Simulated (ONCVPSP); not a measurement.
# Pseudopotential generation for molybdenum: ONCV, PBE

Do these settings give a usable potential? It is generated, then checked for transferability, scattering, ghosts and hardness.

The numbers are computed with ONCVPSP 4.0.1.1 (patched build) (PBE, scalar-relativistic, spin-unpolarised reference atom).

### 1 The design

The settings as typed:

```
element                 : molybdenum (Mo, Z = 42)
type                    : optimised norm-conserving Vanderbilt (ONCV)
frozen core             : [Ar] 3d10
valence charge          : 14
reference configuration : 4s2 4p6 4d5 5s1
partial waves           : 4s+5s: rc 1.80 bohr, ncon 4, nbas 7, qcut 7.3 1/bohr, 2 projectors; 4p: rc 1.20 bohr, ncon 3, nbas 7, qcut 7.8 1/bohr, 1 projector; 4d: rc 1.80 bohr, ncon 4, nbas 8, qcut 5.9 1/bohr, 2 projectors, debl 1.6 Ha
local potential         : polynomial inside 0.62 bohr (lpopt 5, dvloc0 3 Ha)
core correction         : Teter function, fcfact 2.75, rcfact 1.65
```

The outer shells as boxes (Hund's rule for the drawing; the calculation is spin-unpolarised):

```
[Ar] core
3d [↑↓][↑↓][↑↓][↑↓][↑↓]
4s [↑↓]
4p [↑↓][↑↓][↑↓]
4d [↑ ][↑ ][↑ ][↑ ][↑ ]
5s [↑ ]
```

### 2 Generation

File Mo.dat:

```
# ATOM AND REFERENCE CONFIGURATION
# atsym  z   nc   nv     iexc    psfile
  Mo 42.00    6    4        4      upf
#
#   n    l    f
    1    0    2.00
    2    0    2.00
    2    1    6.00
    3    0    2.00
    3    1    6.00
    3    2   10.00
    4    0    2.00
    4    1    6.00
    4    2    5.00
    5    0    1.00
#
# PSEUDOPOTENTIAL AND OPTIMIZATION
# lmax
    2
#
#   l,   rc,      ep,       ncon, nbas, qcut
    0    1.80    0.00    4    7    7.30
    1    1.20    0.00    3    7    7.80
    2    1.80    0.00    4    8    5.90
#
# LOCAL POTENTIAL
# lloc, lpopt,  rc(5),   dvloc0
    4    5    0.62    3.00
#
# VANDERBILT-KLEINMAN-BYLANDER PROJECTORs
# l, nproj, debl
    0    2    2.40
    1    1    0.40
    2    2    1.60
#
# MODEL CORE CHARGE
# icmod, fcfact, rcfact
    3    2.75    1.65
#
# LOG DERIVATIVE ANALYSIS
# epsh1, epsh2, depsh
   -4.00    5.00    0.02
#
# OUTPUT GRID
# rlmax, drl
    6.00    0.01
#
# TEST CONFIGURATIONS
# ncnf
    4
# nvcnf
#   n    l    f
    4
    4    0    2.00
    4    1    6.00
    4    2    5.00
    5    0    0.00
#
    4
    4    0    2.00
    4    1    6.00
    4    2    4.00
    5    0    0.00
#
    4
    4    0    2.00
    4    1    6.00
    4    2    3.00
    5    0    0.00
#
    5
    4    0    2.00
    4    1    6.00
    4    2    4.00
    5    0    1.00
    5    1    1.00
#
```

Run with:

```console
$ oncvpsp.x < Mo.dat > Mo.out
```

What the program wrote to Mo.out (without the consistency checks and plot data):

```text
ONCVPSP  (Optimized Norm-Conservinng Vanderbilt PSeudopotential)
scalar-relativistic version 4.0.1.1, modified

#   n    l    f        energy (Ha)
    1    0    2.00    -7.2847040E+02
    2    0    2.00    -1.0288456E+02
    2    1    6.00    -9.1975058E+01
    3    0    2.00    -1.7512271E+01
    3    1    6.00    -1.3936975E+01
    3    2   10.00    -8.1208295E+00
    4    0    2.00    -2.3647141E+00
    4    1    6.00    -1.4143201E+00
    4    2    5.00    -1.3792070E-01
    5    0    1.00    -1.5018184E-01

Reference configufation results
  iterations    29
  all-electron total energy (Ha)   -4.04861934D+03

Begin loop to  construct optimized pseudo wave functions
and semi-local pseudopoentials for all angular momenta

Calculating optimized projector #   1

 for l=   0

    Fraction of norm inside rc  0.949024
    Optimizing pswf for qcut=   7.29 a_B^-1,  ecut=  26.60 Ha
    Residual kinetic energy error=  7.21D-07 Ha

    Energy error per electron        Cutoff
         Ha          eV             Ha
         0.01000     0.27211       13.17
         0.00100     0.02721       17.70
         0.00010     0.00272       21.13
         0.00001     0.00027       23.60

Calculating optimized projector #   2

 for l=   0

    Fraction of norm inside rc  0.051996
    Optimizing pswf for qcut=   7.29 a_B^-1,  ecut=  26.60 Ha
    Residual kinetic energy error=  9.99D-07 Ha

    Energy error per electron        Cutoff
         Ha          eV             Ha
         0.01000     0.27211        8.82
         0.00100     0.02721       15.74
         0.00010     0.00272       20.26
         0.00001     0.00027       23.56

Calculating optimized projector #   1

 for l=   1

    Fraction of norm inside rc  0.510403
    Optimizing pswf for qcut=   7.81 a_B^-1,  ecut=  30.53 Ha
    Residual kinetic energy error=  3.50D-04 Ha

    Energy error per electron        Cutoff
         Ha          eV             Ha
         0.01000     0.27211       19.28
         0.00100     0.02721       27.15
         0.00010     0.00272       69.60
         0.00001     0.00027      153.85

   Wellstate for l =  2  n =  6
     eigenvalue =   1.4621
     asymptotic potential =   1.9621
     half-point radius =  4.7108

Calculating optimized projector #   1

 for l=   2

    Fraction of norm inside rc  0.513567
    Optimizing pswf for qcut=   5.90 a_B^-1,  ecut=  17.40 Ha
    Residual kinetic energy error=  5.41D-04 Ha

    Energy error per electron        Cutoff
         Ha          eV             Ha
         0.01000     0.27211       12.77
         0.00100     0.02721       16.44
         0.00010     0.00272       42.62
         0.00001     0.00027       72.02

Calculating optimized projector #   2

 for l=   2

    Fraction of norm inside rc  0.093873
    Optimizing pswf for qcut=   5.90 a_B^-1,  ecut=  17.40 Ha
    Residual kinetic energy error=  8.59D-04 Ha

    Energy error per electron        Cutoff
         Ha          eV             Ha
         0.01000     0.27211       13.13
         0.00100     0.02721       17.10
         0.00010     0.00272       28.08
         0.00001     0.00027       53.81

Construct Vanderbilt / Kleinmman-Bylander projectors

B matrix Hermiticity error, ll=   0
   1   2    1.8534E-04

  Orthonormal projector coefficients  2.2271E+01  1.5572E+00

B matrix Hermiticity error, ll=   2
   1   2   -1.1245E-04

  Orthonormal projector coefficients -2.2375E+01  5.7316E+00

Model core correction analysis
  based on d2Exc/dn_idn_j

d2excae - all-electron derivatives

   -3.422041D-02   -3.019414D-02   -1.491491D-02   -1.785671D-03
   -3.019437D-02   -2.833954D-02   -1.654481D-02   -2.282650D-03
   -1.491511D-02   -1.654491D-02   -1.787480D-02   -1.123447D-02
   -1.785472D-03   -2.282057D-03   -1.123160D-02   -2.759604D-02

d2excps - pseudofunction derivatives with no core correction

   -4.312840D-02   -3.281335D-02   -1.532729D-02   -2.638016D-03
   -3.281466D-02   -3.083891D-02   -1.742630D-02   -2.536126D-03
   -1.532764D-02   -1.742644D-02   -1.829178D-02   -1.127410D-02
   -2.638336D-03   -2.535559D-03   -1.127123D-02   -2.766287D-02

rms 2nd derivative error    2.537019E-03

rmatch, rhocmatch    0.7575   11.1509

Teter function model core charge with specified parameters

d2excps - pseudofunction derivatives with core correction

   -2.895679D-02   -2.593616D-02   -1.341445D-02   -1.628823D-03
   -2.593612D-02   -2.589533D-02   -1.590067D-02   -2.107671D-03
   -1.341445D-02   -1.590071D-02   -1.779768D-02   -1.116094D-02
   -1.628600D-03   -2.107071D-03   -1.115806D-02   -2.758199D-02

rms 2nd derivative error    2.170882E-03

Pseudoatom total energy  -68.422322

Diagnostic tests using Vanderbilt-Kleinman-Bylander pseudopotentials
  1 or more projectors used as specified by nproj input data

   l    rcore       rmatch      e in        delta e   norm test  slope test

   0   1.8034092   1.8581646  -2.3647141   0.0000023   1.0001569   1.0001485
   0   1.8034092   1.8581646  -0.1501818   0.0000025   1.0000304   1.0000242

   1   1.2006919   1.2371475  -1.4143201   0.0000524   0.9999940   1.0001699

   2   1.8034092   1.8581646  -0.1379207   0.0000090   1.0000679   1.0001208
   2   1.8034092   1.8581646   1.4620793   0.0000408   1.0002079   1.0002079

 Testing for bound ghosts
   n   l    E NL Schr. Eq   E Basis Diag.   E Cutoff

       0                       -9.570293     58.54  WARNING - GHOST(-)
   1   0       -2.364712       -2.364690     58.54
   2   0       -0.150179       -0.094197     58.54

   2   1       -1.414268       -1.411972    106.57

       2                       -7.967210    105.77  WARNING - GHOST(-)
   3   2       -0.137912       -0.130971    105.77

 Testing for highly-localized positive-energy ghosts
       l    <radius>/rc     E Basis Diag.   E Cutoff

       1        0.459574       -0.008246    106.57  WARNING - GHOST(+)

Test configuration 0

   n   l     f        eae           eps        diff
   1   0  2.0000 -728.47039780
   2   0  2.0000 -102.88456092
   2   1  6.0000  -91.97505839
   3   0  2.0000  -17.51227143
   3   1  6.0000  -13.93697492
   3   2 10.0000   -8.12082945
   4   0  2.0000   -2.36471407   -2.36471179    2.28D-06
   4   1  6.0000   -1.41432009   -1.41426770    5.24D-05
   4   2  5.0000   -0.13792070   -0.13791169    9.01D-06
   5   0  1.0000   -0.15018184   -0.15017937    2.47D-06

    Total energies and differences
      AE_ref= -4.04861934D+03  AE_tst= -4.04861934D+03  dif=  0.00D+00
      PS_ref= -6.84223224D+01  PS_tst= -6.84223224D+01  dif= -6.25D-13
      PSP excitation error=  6.25D-13

Test configuration 1

   n   l     f        eae           eps        diff
   1   0  2.0000 -728.71926635
   2   0  2.0000 -103.12951684
   2   1  6.0000  -92.22026278
   3   0  2.0000  -17.75824307
   3   1  6.0000  -14.18292710
   3   2 10.0000   -8.36647840
   4   0  2.0000   -2.61340332   -2.61430257   -8.99D-04
   4   1  6.0000   -1.66434364   -1.66458960   -2.46D-04
   4   2  5.0000   -0.38270971   -0.38268509    2.46D-05

    Total energies and differences
      AE_ref= -4.04861934D+03  AE_tst= -4.04836612D+03  dif=  2.53D-01
      PS_ref= -6.84223224D+01  PS_tst= -6.81690236D+01  dif=  2.53D-01
      PSP excitation error= -8.24D-05

Test configuration 2

   n   l     f        eae           eps        diff
   1   0  2.0000 -729.15509199
   2   0  2.0000 -103.56975447
   2   1  6.0000  -92.66017218
   3   0  2.0000  -18.19629598
   3   1  6.0000  -14.62097519
   3   2 10.0000   -8.80496008
   4   0  2.0000   -3.04115194   -3.04097728    1.75D-04
   4   1  6.0000   -2.08554804   -2.08525628    2.92D-04
   4   2  4.0000   -0.76537044   -0.76524675    1.24D-04

    Total energies and differences
      AE_ref= -4.04861934D+03  AE_tst= -4.04779792D+03  dif=  8.21D-01
      PS_ref= -6.84223224D+01  PS_tst= -6.76008762D+01  dif=  8.21D-01
      PSP excitation error= -2.78D-05

Test configuration 3

   n   l     f        eae           eps        diff
   1   0  2.0000 -729.67518224
   2   0  2.0000 -104.09668637
   2   1  6.0000  -93.18668284
   3   0  2.0000  -18.71737570
   3   1  6.0000  -15.14202315
   3   2 10.0000   -9.32684735
   4   0  2.0000   -3.53901479   -3.53683365    2.18D-03
   4   1  6.0000   -2.57322110   -2.57160058    1.62D-03
   4   2  3.0000   -1.20928239   -1.20849991    7.82D-04

    Total energies and differences
      AE_ref= -4.04861934D+03  AE_tst= -4.04681509D+03  dif=  1.80D+00
      PS_ref= -6.84223224D+01  PS_tst= -6.66184033D+01  dif=  1.80D+00
      PSP excitation error=  3.27D-04

Test configuration 4

psatom: WARNING lschvkbb convergence error n,l,iter=   3   1   2
ea(ii),et,emin,emax -2.464852E-01 -2.711337E-01 -2.711337E-01 -2.711337E-01
run_config: WARNING for fully non-local PS atom, stg. 2
 WARNING no output for configuration 5
```

Wall time 4.2 s (1 thread of Intel Xeon Platinum 8488C, shared host).

Partial waves on a coarse radial grid (AE all-electron, PS pseudo):

| r (bohr) | 4p AE | 4p PS | 4d AE | 4d PS |
| --- | --- | --- | --- | --- |
| 0.090 | 0.3293 | 0.0124 | -0.1026 | 0.0013 |
| 0.180 | -0.1193 | 0.0496 | -0.2817 | 0.0099 |
| 0.270 | -0.4886 | 0.1122 | -0.3411 | 0.0319 |
| 0.360 | -0.4958 | 0.2006 | -0.2764 | 0.0714 |
| 0.450 | -0.2617 | 0.3134 | -0.1397 | 0.1293 |
| 0.540 | 0.0608 | 0.4452 | 0.0234 | 0.2036 |
| 0.630 | 0.3742 | 0.5855 | 0.1845 | 0.2895 |
| 0.720 | 0.6323 | 0.7218 | 0.3291 | 0.3810 |
| 0.810 | 0.8208 | 0.8417 | 0.4508 | 0.4718 |
| 0.900 | 0.9419 | 0.9354 | 0.5484 | 0.5565 |
| 0.990 | 1.0044 | 0.9955 | 0.6224 | 0.6300 |
| 1.080 | 1.0204 | 1.0173 | 0.6754 | 0.6882 |
| 1.170 | 1.0018 | 1.0017 | 0.7103 | 0.7282 |
| 1.260 | 0.9591 | 0.9591 | 0.7305 | 0.7493 |
| 1.350 | 0.9010 | 0.9011 | 0.7387 | 0.7540 |
| 1.440 | 0.8342 | 0.8342 | 0.7377 | 0.7471 |
| 1.530 | 0.7634 | 0.7634 | 0.7297 | 0.7336 |
| 1.620 | 0.6923 | 0.6923 | 0.7163 | 0.7173 |
| 1.710 | 0.6232 | 0.6232 | 0.6991 | 0.6992 |
| 1.800 | 0.5576 | 0.5576 | 0.6792 | 0.6792 |
| 1.890 | 0.4965 | 0.4965 | 0.6575 | 0.6575 |
| 1.980 | 0.4402 | 0.4403 | 0.6347 | 0.6346 |
| 2.070 | 0.3890 | 0.3890 | 0.6112 | 0.6112 |
| 2.160 | 0.3428 | 0.3428 | 0.5876 | 0.5876 |
| 2.250 | 0.3013 | 0.3013 | 0.5640 | 0.5640 |
| 2.340 | 0.2643 | 0.2643 | 0.5408 | 0.5408 |

Densities times 4π (e/bohr³); a dash where the program caps the true core:

| r (bohr) | pseudo valence | true core | model core |
| --- | --- | --- | --- |
| 0.090 | 2.496 | – | 30.17 |
| 0.270 | 3.769 | – | 26.44 |
| 0.450 | 6.351 | – | 20.25 |
| 0.630 | 9.399 | 38.71 | 13.45 |
| 0.810 | 11.02 | 6.646 | 7.646 |
| 0.990 | 10.25 | 1.114 | 3.647 |
| 1.170 | 7.716 | 0.1899 | 1.41 |
| 1.350 | 4.998 | 0.03329 | 0.4156 |
| 1.530 | 3.032 | 0.006017 | 0.0817 |
| 1.710 | 1.831 | 0.001115 | 0.007057 |
| 1.890 | 1.133 | 0.0002124 | 1.907e-05 |
| 2.070 | 0.7273 | 4.129e-05 | 0.0006476 |
| 2.250 | 0.4861 | 8.116e-06 | 0.0003016 |

### 3 Transferability, from the output's test configurations

1 test gave no usable energy difference (4s2 4p6 4d4 5s1 5p1).

Excitation and ionisation energies from 4s2 4p6 4d5 5s1, with the error of the potential.

```csv
valence configuration,charge,ΔE all-electron (eV),error AE − PS (meV)
4s2 4p6 4d5 5s0,+1,6.890,-2.2
4s2 4p6 4d4 5s0,+2,22.352,-0.8
4s2 4p6 4d3 5s0,+3,49.096,+8.9
```

### 4 Logarithmic derivatives

Taken from the files of the generation run. The phase is arctan(r·R′/R) of the radial function R, unwrapped, with energies in Ha. A pole is an energy at which the radial function vanishes at the test radius. The pseudo phase is shifted by a multiple of π to meet the all-electron one at the reference energy. Levels narrower than the energy grid can be missing from the poles. The last column is the largest difference on the grid between −0.5 and +0.5 Ha.

| channel | radius (bohr) | reference (Ha) | poles AE | poles PS | window around the reference with phases within 0.05 rad (Ha) | largest difference near zero (rad) |
| --- | --- | --- | --- | --- | --- | --- |
| s | 1.83 | -0.15 | -2.01 | -2.01 | the whole range | 0.000 |
| p | 1.22 | -1.41 | 2.89 | -0.06, 3.71 | below -0.3 | 3.031 |
| d | 1.83 | -0.14 | 1.01 | 1.01 | the whole range | 0.000 |

Phases (rad) along the scan:

| E (Ha) | p AE | p PS | s AE | s PS |
| --- | --- | --- | --- | --- |
| -3.98 | 0.661 | 0.619 | 1.202 | 1.202 |
| -3.50 | 0.414 | 0.367 | 1.083 | 1.083 |
| -3.02 | 0.066 | 0.022 | 0.665 | 0.665 |
| -2.54 | -0.339 | -0.366 | -1.050 | -1.050 |
| -2.06 | -0.692 | -0.701 | -1.550 | -1.550 |
| -1.58 | -0.944 | -0.944 | -1.700 | -1.700 |
| -1.10 | -1.114 | -1.115 | -1.799 | -1.799 |
| -0.62 | -1.231 | -1.248 | -1.900 | -1.900 |
| -0.14 | -1.316 | -1.442 | -2.039 | -2.039 |
| 0.34 | -1.379 | -4.411 | -2.288 | -2.288 |
| 0.82 | -1.430 | -4.512 | -2.822 | -2.822 |
| 1.30 | -1.471 | -4.565 | -3.628 | -3.629 |
| 1.78 | -1.506 | -4.605 | -4.122 | -4.123 |
| 2.26 | -1.536 | -4.637 | -4.348 | -4.349 |
| 2.74 | -1.563 | -4.665 | -4.468 | -4.470 |
| 3.22 | -1.588 | -4.689 | -4.543 | -4.545 |
| 3.70 | -1.612 | -4.712 | -4.596 | -4.598 |
| 4.18 | -1.635 | -4.733 | -4.635 | -4.637 |
| 4.66 | -1.658 | -4.753 | -4.667 | -4.670 |

### 5 Convergence and ghost test

Read off the output, the cutoffs (Ha) at which the residual kinetic energy of the hardest occupied pseudo-wave falls to 1 and 0.1 mHa per electron: 27 Ha and 70 Ha.

The program's own ghost test: GHOST(-) flagged for s at -260.4 eV, d at -216.8 eV; GHOST(+) flagged for p at -0.22 eV.

Cutoff (Ha) at which the first wave of each channel reaches a given error (Ha per electron):

| error | s | p | d |
| --- | --- | --- | --- |
| 1.0e-02 | 13.2 | 19.3 | 12.8 |
| 3.2e-03 | 15.5 | 23.7 | 14.6 |
| 1.0e-03 | 17.7 | 27.2 | 16.4 |
| 3.2e-04 | 19.4 | 31.3 | 20.2 |
| 1.0e-04 | 21.1 | 69.6 | 42.6 |
| 3.2e-05 | 22.3 | 111.5 | 66.0 |
| 1.0e-05 | 23.6 | 153.8 | 72.0 |

### 6 Outcome

| quantity | value |
| --- | --- |
| cutoffs for 1 and 0.1 mHa per electron, occupied waves | 27 Ha and 70 Ha |
| bound ghosts | s at -260.42 eV, d at -216.80 eV |
| GHOST(+) flags | p at -0 eV |
| largest test error (AE − PS) | +8.9 meV, for 4s2 4p6 4d3 5s0 (1 test unsolved) |
| largest phase difference near zero energy, channels read | 3.031 rad |
| rms error of d²Exc/dn², without and with the model core | 2.54 and 2.17 mHa |

In words: A bound ghost (s, d) makes it unfit for use: electrons can fall into a state that the atom doesn't have. Close by lies the frozen 3d level (-221.0 eV). The worst unpolarised test, 4s2 4p6 4d3 5s0, is off by 8.9 meV on 49.1 eV; by total energies transferability rates as good where solved. Atomic tests can pass in spite of a ghost, since they solve only for the levels asked. Of the tests 1 gave no usable energy difference, which is a warning in itself. It counts as of middling hardness, with 27 Ha needed at the looser tolerance. The tighter tolerance needs 70 Ha, and converged work needs a cutoff nearer that. At the looser tolerance the 4p wave is the slowest; 4s needs 18 Ha. Near zero energy the largest phase difference among the channels read is 3.03 rad, in the p channel (at the energies tabulated). A step near π is an extra or missing state, not a misfit of shape. The pseudo curves have a pole with no partner nearby in the atom's: p at -0.06 Ha. The program also flags highly localised states, GHOST(+) (p). All of this concerns the isolated atom, not yet a solid.
